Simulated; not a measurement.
# CrTe2 (P-3m1): energies of magnetic orders

One table from this session's results is given with a row withheld; the runs are named, their logs left out.

Method: DFT r²SCAN, scalar-relativistic, plane waves, PAW.

The runs add the D3(BJ) dispersion term to the functional named.

## The structure to begin with

It takes space group P-3m1 (No. 164, trigonal). The conventional cell has a = 3.823 Å, b = 3.823 Å, c = 6.080 Å, α = 90.00°, β = 90.00°, γ = 120.00°. Cr (site symmetry -3m) is surrounded by 6 Te at 2.69 Å. Te (site symmetry 3m) has 3 Cr at 2.69 Å as nearest neighbours.

As a file:

```cif
data_structure
_symmetry_space_group_name_H-M 'P-3m1'
_symmetry_Int_Tables_number 164
_cell_length_a 3.8226
_cell_length_b 3.8226
_cell_length_c 6.0799
_cell_angle_alpha 90.000
_cell_angle_beta 90.000
_cell_angle_gamma 120.000
_cell_volume 76.94
loop_
_atom_site_label
_atom_site_type_symbol
_atom_site_symmetry_multiplicity
_atom_site_Wyckoff_symbol
_atom_site_fract_x
_atom_site_fract_y
_atom_site_fract_z
_atom_site_occupancy
Cr1 Cr 1 b 0.00000 0.00000 0.50000 1
Te1 Te 2 d 0.33333 0.66667 0.24661 1
```

An earlier run at r²SCAN left this cell at 25.647 Å³/atom and 0.04 GPa (10×10×6 mesh).

The first run:

Contents of input.yaml:

```yaml
crystal:
  lattice:
    - [3.8226423101, 0.0, 0.0]
    - [-1.9113211551, 3.3105053501, 0.0]
    - [0.0, 0.0, 12.1598669218]
  atoms:
    - { symbol: Cr, position: [0.0, 0.0, 0.25], spin: 2.0 }
    - { symbol: Te, position: [0.3333333333, 0.6666666667, 0.123303585] }
    - { symbol: Te, position: [0.6666666667, 0.3333333333, 0.376696415] }
    - { symbol: Cr, position: [0.0, 0.0, 0.75], spin: 2.0 }
    - { symbol: Te, position: [0.3333333333, 0.6666666667, 0.623303585] }
    - { symbol: Te, position: [0.6666666667, 0.3333333333, 0.876696415] }
basis:
  ecutwfc: 500
  ecutrho_ratio: 4
kpoints:
  mp_grid: { grid: [8, 8, 2] }
hamiltonian:
  xc: r2scan
  dispersion: d3bj
scf:
  occupations: { method: gaussian, width: 0.05 }
  lower_state_search: "off"
output:
  forces: true
  stress: true
  eigenvalues: true
  populations: true
magnetization:
  spin_polarized: true
```

Started as:

```
$ dft run input.yaml --threads 4 --pin off --max-ram 10240MiB --backend cpu --events-out ev --progress --plain --runs-dir out
```

Steps of the session up to this table: Ferromagnetic, larger cell; Antiferromagnetic, propagation vector (0, 0, 1/2); Antiferromagnetic, propagation vector (0, 1/2, 0); No spin polarisation.

One table of the session follows, with a row left open; its other results are not shown here.

| order | above the lowest (meV/atom) | largest moment (μB) | pressure (GPa) |
| --- | --- | --- | --- |
| ferromagnetic | ? | ? | ? |
| antiferromagnetic, propagation vector (0, 0, 1/2) | 0.0 | 3.00 | 0.4 |
| antiferromagnetic, propagation vector (0, 1/2, 0) | 28.9 | 2.87 | 0.1 |
| no spin polarisation | 560.9 | 0.00 | -6.1 |

**Question.** Estimate the row for ferromagnetic.

The run gave: above the lowest (meV/atom): 0.9; largest moment (μB): 2.94; pressure (GPa): 0.0. In the column «above the lowest (meV/atom)» it lies between antiferromagnetic, propagation vector (0, 0, 1/2) (0.0) and antiferromagnetic, propagation vector (0, 1/2, 0) (28.9).

The first row is the run of the earlier session that started with parallel moments (-5791.3819 eV/atom). A larger cell is measured against the parallel state in that same cell where that was run, so that mesh errors cancel.

To keep in mind: Only these orders were tried, at zero temperature; the one found in experiment may not be among them. Spin–orbit coupling is left out, though the cell holds Te; it can open a gap where p bands cross. Warnings in the runs' records: dispersion damping borrowed, stability check not made.

Wall times, where recorded: r2SCAN+D3(BJ) single point (5 runs, 3 to 6 atoms), 6.6 to 75 s each; r2SCAN+D3(BJ) fixed-volume relaxation (3 atoms), 34 s. They ran on 4 threads of Intel Xeon Platinum 8259CL (Skylake/Cascade Lake). The times give a sense of scale, and aren't a controlled comparison. The hosts were shared with other jobs. The program was a development build.
